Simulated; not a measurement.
# AcCl2 (fluorite): from the first guess to the electronic structure

What volume does AcCl2 (fluorite) take, and is it a metal or an insulator at this level? The pressure is brought towards zero step by step, and the electronic structure follows. The start comes from a prototype table, not from a measured structure.

Method: DFT PBE, scalar-relativistic, plane waves, PAW.

1 further run of the same task is left out (it didn't finish).

**1. Starting point**

Symmetry: Fm-3m, No. 225, cubic system. Conventional cell: a = 7.309 Å, b = 7.309 Å, c = 7.309 Å, α = 90.00°, β = 90.00°, γ = 90.00°. Ac (site symmetry m-3m) has 8 Cl at 3.16 Å as nearest neighbours. Around Cl (site symmetry -43m) lie 4 Ac at 3.16 Å.

As a file:

```
CELL_PARAMETERS angstrom
0.00000 3.65450 3.65450
3.65450 0.00000 3.65450
3.65450 3.65450 0.00000
ATOMIC_POSITIONS crystal
Ac 0.00000 0.00000 0.00000
Cl 0.25000 0.25000 0.25000
Cl 0.75000 0.75000 0.75000
```

**2. At the starting volume**

Contents of input.yaml:

```yaml
crystal:
  lattice:
    - [0.0, 3.654503043, 3.654503043]
    - [3.654503043, 0.0, 3.654503043]
    - [3.654503043, 3.654503043, 0.0]
  atoms:
    - { symbol: Ac, position: [0.0, 0.0, 0.0] }
    - { symbol: Cl, position: [0.25, 0.25, 0.25] }
    - { symbol: Cl, position: [0.75, 0.75, 0.75] }
basis:
  ecutwfc: 600
  ecutrho_ratio: 5
kpoints:
  mp_grid: { grid: [8, 8, 8] }
hamiltonian:
  xc: pbe
scf:
  occupations: { method: gaussian, width: 0.05 }
output:
  forces: true
  stress: true
  eigenvalues: true
```

The log of the run, cut to the lines that bear on the results:

```text
Warning: RAYON_NUM_THREADS=2 ignored (pool sized by the plan → 2); use --threads N
[...]
Pseudopotentials: kind: paw
Pseudopotential: Ac, paw, valence charge 21, recommended cutoff 590 eV (normal), Ac.paw
Pseudopotential: Cl, paw, valence charge 7, recommended cutoff 420 eV (normal), Cl.paw
Functional definition: PBE
[...]
Crystal: 3 atoms, lattice volume = 97.615 Å³
Basis set: ecut = 600 eV, 3287 PW (Γ), exchange–correlation on 96×96×96 points (8 copies of the dense FFT grid, shifted against one another)
Bands: 22, of which v1, the nominal top of the filled ones, is band 18 counted from 1 (17 counted from 0)
Symmetry: 48 space group operations
Space group: Fm-3m (ITA 225), of the structure as read, at distance tolerance 4.6e-5 Å
k-points: 29 of 512
[...]
SCF iter   1: F=—  HF=-18202.018855 eV  |F-HF|=—  |Δ(HF+E_count)|=         —  Δρ=6.80e-2  dr2=9.96e0  ethr=3.10e-3  ⟨swp⟩=11.5  Hψ=4712  notcnv=0
[...]
SCF iter  10: F=-18199.252940 eV  HF=-18199.252940 eV  |F-HF|=4.08e-9  |Δ(HF+E_count)|=   1.55e-8  Δρ=2.62e-6  dr2=8.86e-9  ethr=2.86e-10  ⟨swp⟩=12.8  Hψ=4445  notcnv=0
[...]
SCF converged after 10 iterations
Free energy (F): -18199.252940 eV
[...]
E sigma→0 (E₀):  -18199.250988 eV
Entropy (-TS):   -0.003904 eV (-1.301 meV/atom)
Fermi energy:    9.890875 eV
[...]
--- Forces (eV/Å), atoms counted from 1 ---
  atom   1  Ac    -0.00000000     0.00000000     0.00000000
  atom   2  Cl    -0.00000000     0.00000000     0.00000000
  atom   3  Cl    -0.00000000     0.00000000     0.00000000
[...]
--- Stress (GPa, compression-positive) ---
       -2.754856      -0.000000       0.000000
        0.000000      -2.754856       0.000000
       -0.000000       0.000000      -2.754856
  P = ⅓ Tr σ = -2.7549 GPa (-27.549 kbar)
--- Band table (eV; the first three rows and the last of 29) ---
  k-point 0: bands = ["-67.1669", "-67.1669", "-67.1669", "-67.1510", "-67.1510", "-27.8607", "-8.5206", "-7.9491", "-7.5074", "-7.5074", "-7.5074", "2.4685", "2.4685", "2.4685", "4.1307", "4.1307", "4.1307", "9.1080", "9.8672", "9.8672", "12.6686", "12.6686"]
[...]
```

Run time: 1.4 s. Hardware: 2 threads of an x86-64 CPU, shared host; peak memory 0.66 GiB.

Read off: volume 32.538 Å³/atom, pressure -2.75 GPa, a metal on this mesh.

**3. Next volume: 31.941 Å³/atom**

input.yaml: that of step 2 with these lines changed.

```diff
@@ -2,5 +2,5 @@
   lattice:
-    - [0.0, 3.654503043, 3.654503043]
-    - [3.654503043, 0.0, 3.654503043]
-    - [3.654503043, 3.654503043, 0.0]
+    - [0.0, 3.6319921522, 3.6319921522]
+    - [3.6319921522, 0.0, 3.6319921522]
+    - [3.6319921522, 3.6319921522, 0.0]
   atoms:
```

The log of the run, cut to the lines that bear on the results:

```text
Warning: RAYON_NUM_THREADS=2 ignored (pool sized by the plan → 2); use --threads N
[...]
[... 4 set-up lines as earlier in the session ...]
[...]
Crystal: 3 atoms, lattice volume = 95.822 Å³
Basis set: ecut = 600 eV, 3143 PW (Γ), exchange–correlation on 96×96×96 points (8 copies of the dense FFT grid, shifted against one another)
Bands: 22, of which v1, the nominal top of the filled ones, is band 18 counted from 1 (17 counted from 0)
[... 2 set-up lines as earlier in the session ...]
k-points: 29 of 512
[...]
SCF iter   1: F=—  HF=-18202.063962 eV  |F-HF|=—  |Δ(HF+E_count)|=         —  Δρ=6.84e-2  dr2=9.88e0  ethr=3.10e-3  ⟨swp⟩=11.4  Hψ=4656  notcnv=0  defer=1
[...]
SCF iter  10: F=-18199.280914 eV  HF=-18199.280914 eV  |F-HF|=3.42e-9  |Δ(HF+E_count)|=   7.95e-9  Δρ=2.14e-6  dr2=6.71e-9  ethr=2.86e-10  ⟨swp⟩=13.3  Hψ=4586  notcnv=0
[...]
SCF converged after 10 iterations
Free energy (F): -18199.280914 eV
[...]
E sigma→0 (E₀):  -18199.279153 eV
Entropy (-TS):   -0.003521 eV (-1.174 meV/atom)
Fermi energy:    10.110368 eV
[...]
--- Forces (eV/Å), atoms counted from 1 ---
  atom   1  Ac     0.00000000     0.00000000    -0.00000000
  atom   2  Cl    -0.00000000     0.00000000    -0.00000000
  atom   3  Cl     0.00000000     0.00000000    -0.00000000
[...]
--- Stress (GPa, compression-positive) ---
       -2.219999      -0.000000      -0.000000
        0.000000      -2.219999      -0.000000
       -0.000000      -0.000000      -2.219999
  P = ⅓ Tr σ = -2.2200 GPa (-22.200 kbar)
--- Band table (eV; the first three rows and the last of 29) ---
[... band rows left out ...]
[...]
```

It took 1.4 s on 2 threads of an x86-64 CPU, shared host; peak memory 0.65 GiB.

Read off: volume 31.941 Å³/atom, pressure -2.22 GPa, metallic.

**4. Next volume: 30.344 Å³/atom**

input.yaml: that of step 3 with these lines changed.

```diff
@@ -2,5 +2,5 @@
   lattice:
-    - [0.0, 3.6319921522, 3.6319921522]
-    - [3.6319921522, 0.0, 3.6319921522]
-    - [3.6319921522, 3.6319921522, 0.0]
+    - [0.0, 3.5704210685, 3.5704210685]
+    - [3.5704210685, 0.0, 3.5704210685]
+    - [3.5704210685, 3.5704210685, 0.0]
   atoms:
```

The log of the run, cut to the lines that bear on the results:

```text
Warning: RAYON_NUM_THREADS=2 ignored (pool sized by the plan → 2); use --threads N
[...]
[... 4 set-up lines as earlier in the session ...]
[...]
Crystal: 3 atoms, lattice volume = 91.031 Å³
Basis set: ecut = 600 eV, 3071 PW (Γ), exchange–correlation on 96×96×96 points (8 copies of the dense FFT grid, shifted against one another)
Bands: 22, of which v1, the nominal top of the filled ones, is band 18 counted from 1 (17 counted from 0)
[... 1 set-up line as earlier in the session ...]
Space group: Fm-3m (ITA 225), of the structure as read, at distance tolerance 4.5e-5 Å
k-points: 29 of 512
[...]
SCF iter   1: F=—  HF=-18202.144866 eV  |F-HF|=—  |Δ(HF+E_count)|=         —  Δρ=6.95e-2  dr2=9.66e0  ethr=3.10e-3  ⟨swp⟩=11.6  Hψ=4564  notcnv=0
[...]
SCF iter  10: F=-18199.319848 eV  HF=-18199.319848 eV  |F-HF|=9.07e-9  |Δ(HF+E_count)|=   1.04e-7  Δρ=2.65e-6  dr2=1.40e-8  ethr=2.86e-10  ⟨swp⟩=12.5  Hψ=4576  notcnv=0
[...]
SCF converged after 10 iterations
Free energy (F): -18199.319848 eV
[...]
E sigma→0 (E₀):  -18199.318019 eV
Entropy (-TS):   -0.003658 eV (-1.219 meV/atom)
Fermi energy:    10.719207 eV
[...]
--- Forces (eV/Å), atoms counted from 1 ---
  atom   1  Ac    -0.00000000     0.00000000    -0.00000000
  atom   2  Cl    -0.00000000     0.00000000     0.00000000
  atom   3  Cl     0.00000000     0.00000000     0.00000000
[...]
--- Stress (GPa, compression-positive) ---
       -0.284499      -0.000000       0.000000
       -0.000000      -0.284499      -0.000000
        0.000000      -0.000000      -0.284499
  P = ⅓ Tr σ = -0.2845 GPa (-2.845 kbar)
--- Band table (eV; the first three rows and the last of 29) ---
[... band rows left out ...]
[...]
```

Wall time 1.5 s (2 threads of an x86-64 CPU, shared host); peak memory 0.65 GiB.

Read off: volume 30.344 Å³/atom, pressure -0.28 GPa, metallic.

**5. Stepping to 30.143 Å³/atom**

input.yaml: that of step 4 with these lines changed.

```diff
@@ -2,5 +2,5 @@
   lattice:
-    - [0.0, 3.5704210685, 3.5704210685]
-    - [3.5704210685, 0.0, 3.5704210685]
-    - [3.5704210685, 3.5704210685, 0.0]
+    - [0.0, 3.5625359201, 3.5625359201]
+    - [3.5625359201, 0.0, 3.5625359201]
+    - [3.5625359201, 3.5625359201, 0.0]
   atoms:
```

The log of the run, cut to the lines that bear on the results:

```text
Warning: RAYON_NUM_THREADS=2 ignored (pool sized by the plan → 2); use --threads N
[...]
[... 4 set-up lines as earlier in the session ...]
[...]
Crystal: 3 atoms, lattice volume = 90.429 Å³
Basis set: ecut = 600 eV, 2975 PW (Γ), exchange–correlation on 96×96×96 points (8 copies of the dense FFT grid, shifted against one another)
Bands: 22, of which v1, the nominal top of the filled ones, is band 18 counted from 1 (17 counted from 0)
[... 2 set-up lines as earlier in the session ...]
k-points: 29 of 512
[...]
SCF iter   1: F=—  HF=-18202.151054 eV  |F-HF|=—  |Δ(HF+E_count)|=         —  Δρ=6.97e-2  dr2=9.64e0  ethr=3.10e-3  ⟨swp⟩=12.0  Hψ=4559  notcnv=0
[...]
SCF iter  10: F=-18199.320382 eV  HF=-18199.320382 eV  |F-HF|=9.58e-9  |Δ(HF+E_count)|=   1.38e-7  Δρ=2.80e-6  dr2=1.57e-8  ethr=2.86e-10  ⟨swp⟩=12.7  Hψ=4374  notcnv=0
[...]
SCF converged after 10 iterations
Free energy (F): -18199.320382 eV
[...]
E sigma→0 (E₀):  -18199.318535 eV
Entropy (-TS):   -0.003694 eV (-1.231 meV/atom)
Fermi energy:    10.799605 eV
[...]
--- Forces (eV/Å), atoms counted from 1 ---
  atom   1  Ac    -0.00000000     0.00000000    -0.00000000
  atom   2  Cl     0.00000000    -0.00000000    -0.00000000
  atom   3  Cl     0.00000000    -0.00000000     0.00000000
[...]
--- Stress (GPa, compression-positive) ---
        0.001896      -0.000000      -0.000000
       -0.000000       0.001896       0.000000
       -0.000000      -0.000000       0.001896
  P = ⅓ Tr σ = 0.0019 GPa (0.019 kbar)
--- Band table (eV; the first three rows and the last of 29) ---
  k-point 0: bands = ["-65.9603", "-65.9603", "-65.9603", "-65.9450", "-65.9450", "-26.7066", "-7.8737", "-7.1911", "-6.4166", "-6.4166", "-6.4166", "3.0518", "3.0518", "3.0518", "4.9456", "4.9456", "4.9456", "10.2506", "10.7460", "10.7460", "13.7935", "13.7935"]
[...]
```

It took 1.3 s on 2 threads of an x86-64 CPU, shared host; peak memory 0.63 GiB.

In short: volume 30.143 Å³/atom, pressure 0.00 GPa, a metal on this mesh.

**6. Pressure against volume so far**

| step | level | mesh | relaxed | volume (Å³/atom) | pressure (GPa) |
| --- | --- | --- | --- | --- | --- |
| 2 | PBE | 8×8×8 | nothing | 32.538 | -2.75 |
| 3 | PBE | 8×8×8 | nothing | 31.941 | -2.22 |
| 4 | PBE | 8×8×8 | nothing | 30.344 | -0.28 |
| 5 | PBE | 8×8×8 | nothing | 30.143 | 0.00 |

The cell before and after:

| cell as typed | before | after | change |
| --- | --- | --- | --- |
| a (Å) | 5.168 | 5.038 | -2.5 % |
| b (Å) | 5.168 | 5.038 | -2.5 % |
| c (Å) | 5.168 | 5.038 | -2.5 % |
| volume (Å³/atom) | 32.538 | 30.143 | -7.4 % |
| shortest distance (Å) | 3.165 | 3.085 | -2.5 % |
| space group | Fm-3m | Fm-3m | same |

**7. Bands and density of states at the final cell**

input.yaml: that of step 5 with these lines changed.

```diff
@@ -14,2 +14,7 @@
   mp_grid: { grid: [8, 8, 8] }
+  band_path:
+    path:
+      - [[0.0, 0.0, 0.0], [0.5, 0.0, 0.5], [0.625, 0.25, 0.625]]
+      - [[0.375, 0.375, 0.75], [0.0, 0.0, 0.0], [0.5, 0.5, 0.5], [0.5, 0.25, 0.75], [0.5, 0.0, 0.5]]
+    npoints: 14
 hamiltonian:
@@ -18,2 +23,3 @@
   occupations: { method: gaussian, width: 0.05 }
+  n_extra_bands: 13
 output:
@@ -22 +28,5 @@
   eigenvalues: true
+  populations: true
+  hubbard: { sites: [{ species: Ac, l: f }] }
+  dos: { projected: true, de: 0.02, nscf_kmesh: { grid: [12, 12, 12] } }
+  bader: true
```

The log of the run:

```text
Warning: RAYON_NUM_THREADS=2 ignored (pool sized by the plan → 2); use --threads N
Ac: projections on atomic orbitals take those of the free atom [Xe 4f14] 5d10 5f0 6s2 6p6 6d1 7s2, of charge +0.00 (hamiltonian.pseudopotentials.projection_atoms); the dataset's partial waves leave at most 8.6e-6 of an orbital's norm unspanned inside its sphere
scf.n_extra_bands = 13 over 18 filled bands (N_el = 35.0): the run solves 31 bands
Engine: dft, x86_64-unknown-linux-gnu
[... 4 set-up lines as earlier in the session ...]
  parameter kappa = 0.804
  parameter beta = 0.06672455060314922
  exchange = pbe_x(kappa = kappa, mu = beta*pi^2/3)
  correlation = pbe_c(beta = beta)
Crystal: 3 atoms, lattice volume = 90.429 Å³
Basis set: ecut = 600 eV, 2975 PW (Γ), exchange–correlation on 96×96×96 points (8 copies of the dense FFT grid, shifted against one another)
Bands: 31, of which v1, the nominal top of the filled ones, is band 18 counted from 1 (17 counted from 0)
[... 2 set-up lines as earlier in the session ...]
k-points: 29 of 512
Non-local potential: Ac, projectors of the file, l = 0: 3, l = 1: 3, l = 2: 3, l = 3: 3
Non-local potential: Cl, projectors of the file, l = 0: 2, l = 1: 2, l = 2: 2
PAW form: soft (Blöchl's): semilocal exchange-correlation on the pseudo side does not see the compensation charge
PAW one-centre angular grid: Ac, 590 points (default); XC on 64 Gauss nodes
PAW one-centre angular grid: Cl, 110 points (default); XC on 64 Gauss nodes
Initial density: superposition of atomic densities (chi_scale 0.1, normalization cell, long waves kept (reshape's long-wave potential 0.00 eV rms))
Initial wavefunctions: pseudopotential atomic-orbital guess
Functional: x = pbe(κ = 0.804, μ = 0.2195149727645171), c = pbe(β = 0.06672455060314922)
SCF iter   1: F=—  HF=-18202.155538 eV  |F-HF|=—  |Δ(HF+E_count)|=         —  Δρ=6.98e-2  dr2=9.69e0  ethr=3.10e-3  ⟨swp⟩=13.7  Hψ=6289  notcnv=0  defer=5
preconditioner: auto → LDOS  [metal: Δε(μ)=0.006 eV  Ē_g=8.833 eV  σ=0.050 eV  W_gap=0.07  n_scr=14 (ndim 8)  ℏωp=16.1 eV  f_vac=0.038  D(μ)=8.57/eV (n_scr^D=112)  β→1.0]
SCF iter   2: F=—  HF=-18200.149880 eV  |F-HF|=—  |Δ(HF+E_count)|=    2.01e0  Δρ=5.45e-2  dr2=3.45e0  ethr=3.10e-3  ⟨swp⟩=3.0  Hψ=1908  notcnv=0  defer=155
SCF iter   3: F=—  HF=-18199.434344 eV  |F-HF|=—  |Δ(HF+E_count)|=   7.16e-1  Δρ=2.60e-2  dr2=1.22e0  ethr=3.10e-3  ⟨swp⟩=3.4  Hψ=1749  notcnv=0  defer=168
SCF iter   4: F=—  HF=-18199.489976 eV  |F-HF|=—  |Δ(HF+E_count)|=   5.56e-2  Δρ=1.93e-2  dr2=7.61e-1  ethr=3.10e-3  ⟨swp⟩=2.1  Hψ=1292  notcnv=0  defer=172
SCF iter   5: F=—  HF=-18199.352419 eV  |F-HF|=—  |Δ(HF+E_count)|=   1.38e-1  Δρ=7.62e-3  dr2=1.27e-1  ethr=2.17e-3  ⟨swp⟩=3.7  Hψ=1548  notcnv=0  defer=179
SCF iter   6: F=—  HF=-18199.320612 eV  |F-HF|=—  |Δ(HF+E_count)|=   3.18e-2  Δρ=1.99e-3  dr2=7.50e-3  ethr=3.62e-4  ⟨swp⟩=4.0  Hψ=1569  notcnv=0  defer=200
SCF iter   7: F=—  HF=-18199.320189 eV  |F-HF|=—  |Δ(HF+E_count)|=   4.24e-4  Δρ=5.14e-4  dr2=2.65e-4  ethr=2.14e-5  ⟨swp⟩=3.2  Hψ=1385  notcnv=0  defer=209
SCF iter   8: F=—  HF=-18199.320314 eV  |F-HF|=—  |Δ(HF+E_count)|=   1.25e-4  Δρ=9.47e-5  dr2=9.48e-6  ethr=7.56e-7  ⟨swp⟩=2.1  Hψ=1174  notcnv=0  defer=209
SCF iter   9: F=—  HF=-18199.320382 eV  |F-HF|=—  |Δ(HF+E_count)|=   6.77e-5  Δρ=2.13e-5  dr2=4.03e-7  ethr=2.71e-8  ⟨swp⟩=2.1  Hψ=1072  notcnv=0  defer=211
SCF iter  10: F=-18199.320382 eV  HF=-18199.320382 eV  |F-HF|=1.83e-9  |Δ(HF+E_count)|=   8.13e-9  Δρ=2.12e-6  dr2=6.03e-9  ethr=2.86e-10  ⟨swp⟩=13.4  Hψ=6035  notcnv=0
SCF 1 converged in 10 iterations: F = -18199.320382 eV  dr2 = 6.03e-9
NSCF: frozen V_eff on 86 k-points
NSCF: frozen V_eff on 72 k-points
SCF converged after 10 iterations
Free energy (F): -18199.320382 eV
Harris-Foulkes:  -18199.320382 eV  (|F-HF|=1.83e-9)
Internal energy: -18199.316687 eV  (E = F + TS)
E sigma→0 (E₀):  -18199.318535 eV
Entropy (-TS):   -0.003694 eV (-1.231 meV/atom)
Fermi energy:    10.799616 eV
--- Per-component energies (eV) ---
  E_band       = -722.140004
  E_kinetic    = 719.653484
  E_local      = -4213.904669  (includes V_loc(G=0)·N_el)
  E_nonlocal   = 687.367033
  E_hartree    = 1491.314022
  E_xc         = -832.550804
  E_vxc        = -467.122239  (∫ρ·V_xc dr)
  E_paw        = -12969.629746  (= ΣΔE_a)
  E_vpaw       = -430.759821  (= ΣTr[D̂ρ^β])
  E_aug_tail   = 0.000650  (compensation charges beyond the density's cutoff)
  E_ewald      = -3081.566657
  E_smearing   = -0.003694  (= −TS)
  E_closure    = -0.000000  (closes the sum)
  Σ components = -18199.320382   (vs F -18199.320382, Δ=0.00e0)
--- Forces (eV/Å), atoms counted from 1 ---
  atom   1  Ac    -0.00000000    -0.00000000     0.00000000
  atom   2  Cl    -0.00000000     0.00000000    -0.00000000
  atom   3  Cl    -0.00000000     0.00000000     0.00000000
  max |Σ_I F_I| component: 4.16e-17 eV/Å
--- Stress (GPa, compression-positive) ---
        0.001897      -0.000000       0.000000
       -0.000000       0.001897      -0.000000
       -0.000000      -0.000000       0.001897
  P = ⅓ Tr σ = 0.0019 GPa (0.019 kbar)
--- Band table (eV; the first three rows and the last of 29) ---
  k-point 0: bands = ["-65.9602", "-65.9602", "-65.9602", "-65.9449", "-65.9449", "-26.7066", "-7.8737", "-7.1911", "-6.4165", "-6.4165", "-6.4165", "3.0517", "3.0517", "3.0517", "4.9456", "4.9456", "4.9456", "10.2506", "10.7460", "10.7460", "13.7935", "13.7935", "13.7935", "14.0556", "14.0556", "14.0556", "14.2781", "14.7931", "14.7931", "14.7931", "15.7764"]
  k-point 1: bands = ["-65.9602", "-65.9602", "-65.9602", "-65.9449", "-65.9449", "-26.7057", "-7.9623", "-7.2311", "-6.4236", "-6.4236", "-6.2816", "3.1207", "3.1207", "3.2125", "4.7539", "4.8797", "4.8797", "10.6250", "10.8669", "10.8669", "13.2648", "13.7118", "13.7118", "14.0143", "14.0143", "14.0597", "14.1927", "14.6044", "14.6810", "14.6810", "15.8766"]
  k-point 2: bands = ["-65.9602", "-65.9602", "-65.9602", "-65.9449", "-65.9449", "-26.7036", "-8.1164", "-7.3607", "-6.4404", "-6.4404", "-5.9737", "3.2984", "3.2984", "3.6057", "4.3469", "4.7220", "4.7220", "11.1358", "11.1358", "11.4152", "12.6219", "13.4211", "13.4211", "13.7719", "14.0698", "14.0700", "14.0700", "14.4354", "14.4354", "14.4577", "15.7321"]
  k-point 28: bands = ["-65.9602", "-65.9602", "-65.9602", "-65.9449", "-65.9449", "-26.6985", "-8.0817", "-8.0817", "-6.5322", "-5.8108", "-5.8108", "2.9338", "3.5284", "4.2673", "4.2673", "4.7883", "4.9634", "10.7775", "11.7692", "12.1023", "12.1023", "13.2647", "13.2647", "13.2659", "13.7579", "13.8394", "13.9489", "13.9489", "14.1889", "15.1170", "16.5416"]
--- Löwdin populations: 3 sites ---
  site symbol       q [e]
     0     Ac     20.7811
     1     Cl      7.0711
     2     Cl      7.0711
  spilling = 0.002189 (of n_electrons = 35.000000)
--- Bader charges: 3 sites ---
  site symbol  charge [e]  shift [e]
     0     Ac      1.8596     0.0000
     1     Cl     -0.9298     0.0000
     2     Cl     -0.9298     0.0000
  estimated error of the sums over rays = 1.7e-4 e
--- Occupation matrices: 1 shell (Löwdin-built; ε = 2.00e-2, provisional) ---
  Ac0 f_5F: site group Oh (m-3m)
  Ac0 f_5F -      Tr n = 0.2371  λ = 0.025 0.025 0.025 0.034 0.034 0.034 0.058  [6× z3 0.17 (T1u 0.50) T1u(0.50) | xyz 1.00 (A2u 1.00) A2u(1.00)]
  Tr n, λ and their labels are of the run-group-symmetrised matrices; stabiliser: 96 of 96 elements of G0×{1,Θ} (closed), max defect 1.9e-16 at τ = 4.2e-3
```

Run time: 7.8 s. Hardware: 2 threads of an x86-64 CPU, shared host; peak memory 0.73 GiB.

In short: volume 30.143 Å³/atom, pressure 0.00 GPa, a metal on this mesh.

From the band file, the three levels under and over the Fermi level at the path's corners (eV, zero at the Fermi level):

| point | filled | empty |
| --- | --- | --- |
| Γ | -0.55 -0.05 -0.05 | 2.99 2.99 2.99 |
| X | -6.09 -5.75 -0.55 | 1.03 1.61 1.78 |
| U | -6.03 -5.84 -0.24 | 1.20 1.22 1.75 |
| K | -6.03 -5.84 -0.24 | 1.20 1.22 1.75 |
| L | -6.62 -6.32 -6.32 | 0.58 0.58 1.04 |
| W | -6.01 -5.84 -0.02 | 0.97 1.30 1.30 |

Bands that cross the Fermi level on the path (counted from 0), with the number of crossings: 17: 6, 18: 3, 19: 3.

States per cell in windows of 1 eV (zero at the Fermi level), total and by projection:

| from | to | total | Ac 5f | Ac 6d | Cl 3p |
| --- | --- | --- | --- | --- | --- |
| -7 | -6 | 4.84 | 0.15 | 0.27 | 4.28 |
| -6 | -5 | 2.47 | 0.07 | 0.07 | 2.30 |
| -5 | -4 | 0.00 | 0.00 | 0.00 | 0.00 |
| -4 | -3 | 0.00 | 0.00 | 0.00 | 0.00 |
| -3 | -2 | 0.00 | 0.00 | 0.00 | 0.00 |
| -2 | -1 | 0.00 | 0.00 | 0.00 | 0.00 |
| -1 | 0 | 0.75 | 0.05 | 0.53 | 0.06 |
| 0 | 1 | 3.15 | 0.21 | 2.40 | 0.12 |
| 1 | 2 | 3.36 | 0.48 | 2.10 | 0.12 |
| 2 | 3 | 7.47 | 4.05 | 1.95 | 0.34 |
| 3 | 4 | 10.95 | 8.10 | 1.18 | 0.63 |

Below -7 eV the file holds 4.7 more states, down to its end at -10 eV.


**8. Outcome**

| quantity | value |
| --- | --- |
| space group | Fm-3m (No. 225) |
| conventional cell | a = 7.125 Å, b = 7.125 Å, c = 7.125 Å, α = 90.00°, β = 90.00°, γ = 90.00° |
| volume | 30.143 Å³/atom |
| pressure | 0.00 GPa |
| gap | none (metal) |
| states at the Fermi level | about 2.3 (mean within 0.5 eV; 4.3 at the level itself) per eV per cell |
| Bader charges | Ac +1.86; Cl -0.93 e |

In words: Over the 4 runs shown the cell moved from 32.54 to 30.14 Å³/atom, a change of -7.4 %, where the pressure is zero within 0.01 GPa. There is no gap at this level of theory; the largest share of the states at the Fermi level is Ac 6d (79 % of the projected weight). The Bader partition leaves Ac most positive, at +1.86 e. Spin–orbit coupling is left out, though the cell holds Ac; in elements this heavy it can shift levels and gaps by tenths of an eV. Spin polarisation wasn't allowed in this run.
